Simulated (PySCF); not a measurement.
# 2-chlorobenzaldehyde: runs on many settings, part 2 of 2

PySCF 2.14.0. Atoms count from 0. Earlier steps stand in the parts before.

## (5) NMR shieldings: HSE06/ANO-RCC-VDZP

What the job is given:

```
{"job": {"kind": "nmr", "xc": "HSE06", "basis": "ANO-RCC-VDZP", "pop": true}, "charge": 0, "multiplicity": 1}
O      2.772354    -1.349896     0.734699
C      2.290905    -0.357028     0.252142
C      0.846478    -0.128757     0.089861
C     -0.040336    -1.118450     0.522243
C     -1.404252    -0.958114     0.396734
C     -1.908294     0.204291    -0.168550
C     -1.050780     1.199318    -0.605075
C      0.319698     1.035538    -0.477209
Cl     1.350669     2.302654    -1.034967
H      2.928418     0.468805    -0.109191
H      0.384099    -2.011197     0.957538
H     -2.075695    -1.731502     0.736353
H     -2.974266     0.339536    -0.271706
H     -1.439676     2.104330    -1.045040
```

With the program's defaults for keys left out, this is: GIAO HSE06/ANO-RCC-VDZP NMR shielding, non-relativistic, gas phase.

Standard output:

```text
coarse grid: 13416 points
cycle   1  E = -804.2710737422  dE =  1.717e+00  |g| = 7.749e-01  |ddm| = 5.583e+00
cycle   2  E = -803.6816320897  dE =  5.894e-01  |g| = 1.822e+00  |ddm| = 2.410e+00
cycle   3  E = -804.3991726001  dE = -7.175e-01  |g| = 1.533e-01  |ddm| = 1.876e+00
cycle   4  E = -804.4041587921  dE = -4.986e-03  |g| = 7.899e-02  |ddm| = 2.533e-01
cycle   5  E = -804.4056574814  dE = -1.499e-03  |g| = 2.071e-02  |ddm| = 9.140e-02
cycle   6  E = -804.4057641543  dE = -1.067e-04  |g| = 6.264e-03  |ddm| = 2.569e-02
cycle   7  E = -804.4057723862  dE = -8.232e-06  |g| = 2.946e-03  |ddm| = 9.213e-03
final grid: 128272 points
cycle   8  E = -804.4034581771  dE = -2.721e-05  |g| = 8.918e-03  |ddm| = 3.911e-02
cycle   9  E = -804.4034034932  dE =  5.468e-05  |g| = 1.713e-02  |ddm| = 2.756e-02
cycle  10  E = -804.4034787387  dE = -7.525e-05  |g| = 1.921e-03  |ddm| = 1.864e-02
cycle  11  E = -804.4034795906  dE = -8.519e-07  |g| = 3.093e-04  |ddm| = 2.002e-03
cycle  12  E = -804.4034796068  dE = -1.615e-08  |g| = 1.941e-04  |ddm| = 5.195e-04
cycle  13  E = -804.4034796162  dE = -9.405e-09  |g| = 4.866e-05  |ddm| = 2.416e-04
cycle  14  E = -804.4034796168  dE = -5.825e-10  |g| = 1.269e-05  |ddm| = 5.663e-05
converged SCF energy = -804.4034796168

GIAO shielding tensors (ppm)
atom      isotropic    diamagn.    paramagn.     s11        s22        s33       span
  0 O     -298.625     397.215    -695.840   -947.444   -376.546    428.115   1375.559
  1 C       -0.930     246.160    -247.090    -84.688    -19.410    101.308    185.996
  2 C       55.779     254.523    -198.743    -25.337     22.282    170.392    195.729
  3 C       57.300     251.811    -194.511    -46.155     28.853    189.201    235.356
  4 C       62.090     250.817    -188.727    -42.205     44.414    184.061    226.266
  5 C       53.422     249.786    -196.364    -54.995     36.853    178.407    233.402
  6 C       57.472     250.559    -193.086    -37.989     50.155    160.251    198.240
  7 C       41.245     252.969    -211.724    -40.739     37.834    126.641    167.380
  8 Cl     825.199    1159.039    -333.840    615.606    800.173   1059.819    444.212
  9 H       20.565      29.118      -8.553     16.351     19.727     25.617      9.266
 10 H       23.076      33.014      -9.938     19.476     23.101     26.651      7.174
 11 H       24.002      31.124      -7.122     20.934     24.094     26.978      6.043
 12 H       23.857      30.359      -6.502     21.033     23.422     27.116      6.083
 13 H       23.923      31.398      -7.475     20.218     22.648     28.903      8.684
```

Run time: 2.1 min. Hardware: 1 thread of Intel Xeon Platinum 8488C, shared host; peak memory 0.89 GiB.

In short: δ C1 190.7, C7 148.5, C5 136.3, C2 134.0, H9 11.20, H10 8.69 ppm.

## (6) NMR shieldings: WP04/IGLO-II

The job, as its differences from that of step 5:

```diff
@@ -1,2 +1,2 @@
-{"job": {"kind": "nmr", "xc": "HSE06", "basis": "ANO-RCC-VDZP", "pop": true}, "charge": 0, "multiplicity": 1}
+{"job": {"kind": "nmr", "xc": "WP04", "basis": "IGLO-II", "pop": true}, "charge": 0, "multiplicity": 1}
 O      2.772354    -1.349896     0.734699
```

Method: GIAO WP04/IGLO-II NMR shielding, non-relativistic, gas phase.

Standard output:

```text
coarse grid: 13416 points
cycle   1  E = -817.1645955804  dE =  1.562e+00  |g| = 1.159e+00  |ddm| = 3.694e+00
cycle   2  E = -815.8471912005  dE =  1.317e+00  |g| = 2.665e+00  |ddm| = 4.291e+00
cycle   3  E = -817.3775862503  dE = -1.530e+00  |g| = 3.857e-01  |ddm| = 3.877e+00
cycle   4  E = -817.4084308923  dE = -3.084e-02  |g| = 1.732e-01  |ddm| = 4.862e-01
cycle   5  E = -817.4143543472  dE = -5.923e-03  |g| = 8.170e-02  |ddm| = 1.748e-01
cycle   6  E = -817.4157856120  dE = -1.431e-03  |g| = 2.235e-02  |ddm| = 7.006e-02
cycle   7  E = -817.4159014966  dE = -1.159e-04  |g| = 9.816e-03  |ddm| = 2.322e-02
cycle   8  E = -817.4159245342  dE = -2.304e-05  |g| = 1.490e-03  |ddm| = 8.901e-03
cycle   9  E = -817.4159249134  dE = -3.792e-07  |g| = 5.898e-04  |ddm| = 1.502e-03
final grid: 128272 points
cycle  10  E = -817.4242241650  dE = -8.853e-05  |g| = 8.711e-03  |ddm| = 4.148e-02
cycle  11  E = -817.4241782979  dE =  4.587e-05  |g| = 1.712e-02  |ddm| = 1.707e-02
cycle  12  E = -817.4242382968  dE = -6.000e-05  |g| = 3.245e-03  |ddm| = 1.362e-02
cycle  13  E = -817.4242401259  dE = -1.829e-06  |g| = 7.793e-04  |ddm| = 2.524e-03
cycle  14  E = -817.4242402677  dE = -1.417e-07  |g| = 3.241e-04  |ddm| = 9.459e-04
cycle  15  E = -817.4242402932  dE = -2.550e-08  |g| = 1.267e-04  |ddm| = 3.344e-04
cycle  16  E = -817.4242402971  dE = -3.926e-09  |g| = 2.527e-05  |ddm| = 1.063e-04
cycle  17  E = -817.4242402972  dE = -1.232e-10  |g| = 9.376e-06  |ddm| = 1.972e-05
converged SCF energy = -817.4242402972

GIAO shielding tensors (ppm)
atom      isotropic    diamagn.    paramagn.     s11        s22        s33       span
  0 O     -292.741     402.660    -695.401   -884.479   -392.659    398.914   1283.393
  1 C      -11.503     248.663    -260.167   -101.303    -21.454     88.247    189.550
  2 C       41.199     258.406    -217.207    -40.085      7.817    155.865    195.950
  3 C       42.408     259.196    -216.788    -61.808     16.606    172.424    234.232
  4 C       47.962     257.188    -209.226    -57.942     32.793    169.034    226.976
  5 C       39.924     256.153    -216.229    -70.125     25.838    164.060    234.184
  6 C       43.525     256.681    -213.156    -54.707     37.837    147.445    202.153
  7 C       25.311     255.988    -230.676    -55.991     20.647    111.277    167.268
  8 Cl     716.769    1153.970    -437.201    477.159    694.809    978.338    501.179
  9 H       22.202      28.490      -6.288     17.927     21.413     27.265      9.338
 10 H       24.331      32.701      -8.369     20.474     24.556     27.964      7.490
 11 H       25.228      30.795      -5.567     22.165     25.552     27.968      5.803
 12 H       25.089      29.992      -4.903     22.210     24.918     28.139      5.929
 13 H       25.111      30.722      -5.611     21.256     23.918     30.160      8.905
```

Run time: 50 s. Hardware: 1 thread of Intel Xeon Platinum 8488C, shared host; peak memory 0.97 GiB.

This run: δ C1 190.3, C7 153.4, C5 138.8, C2 137.6, H9 10.31, H10 8.18 ppm.

## (7) Comparing the runs: NMR shifts

Shifts (ppm) of some atoms, chosen among heavy atoms and hydrogens apart, with basis size and wall time:

| run | C7 | C5 | C3 | C4 | H9 | H10 | O0 | functions | time |
| --- | --- | --- | --- | --- | --- | --- | --- | --- | --- |
| PBE0/pcSseg-1 | 151.1 | 140.9 | 136.7 | 132.5 | 10.79 | 8.48 | 672.6 | 185 | 31 s |
| HSE06/ANO-RCC-VDZP | 148.5 | 136.3 | 132.4 | 127.7 | 11.20 | 8.69 | 632.5 | 155 | 2.1 min |
| WP04/IGLO-II | 153.4 | 138.8 | 136.3 | 130.8 | 10.31 | 8.18 | 615.0 | 241 | 50 s |

## (8) Outcome

This closing draws on all 2 parts.

```
                                quantity                                                value
  13C shifts against TMS (PBE0/pcSseg-1)  193.9, 151.1, 140.9, 136.7, 136.5, 135.8, 132.5 ppm
   1H shifts against TMS (PBE0/pcSseg-1)                    10.79, 8.48, 7.79, 7.71, 7.66 ppm
  17O shifts against H2O (PBE0/pcSseg-1)                                            672.6 ppm
 35Cl shifts against HCl (PBE0/pcSseg-1)                                              192 ppm
         lowest singlet (PBE0/def2-SVPD)                          3.55 eV (349 nm), f = 0.000
brightest single state of those computed                          state 6, 6.14 eV, f = 0.291
                          lowest triplet                                              3.03 eV
                range of the shift of O0                                   615.0 to 672.6 ppm
           property runs in this session      5, of which 0 failed and 1 gave unsound results
```

Single values in the summary come from the first run of each kind that ended normally (PBE0/pcSseg-1; PBE0/def2-SVPD), which need not be the best level. The most deshielded carbon is C1 (aldehyde carbonyl carbon), at 193.9 ppm: low-lying n→π* states of the double bond to the heteroatom give a large paramagnetic term (-247 ppm). The most deshielded hydrogen is H9 (hydrogen on an aldehyde carbonyl carbon), at 10.79 ppm: the formyl region, downfield of aromatic protons. At PBE0/pcSseg-1: The largest span, 1399 ppm, is at O0, where the paramagnetic term is -735 ppm. NICS(1)zz of -26 ppm above the planar ring from C2 marks a diatropic (aromatic) ring current. The first singlet state (HOMO→LUMO 0.95) lies at 3.55 eV and is dark; of the 6 states computed, the strongest absorption comes from state 6 at 6.14 eV (the last computed, so partners may be missing). The lowest triplet lies 0.52 eV below the lowest singlet (triplets in Tamm-Dancoff, singlets in full TDDFT). Among the atoms with a shift in every run: In ppm, O0 moves most: its shift spreads over 57.6 ppm, from 615.0 (WP04/IGLO-II) to 672.6 (PBE0/pcSseg-1).
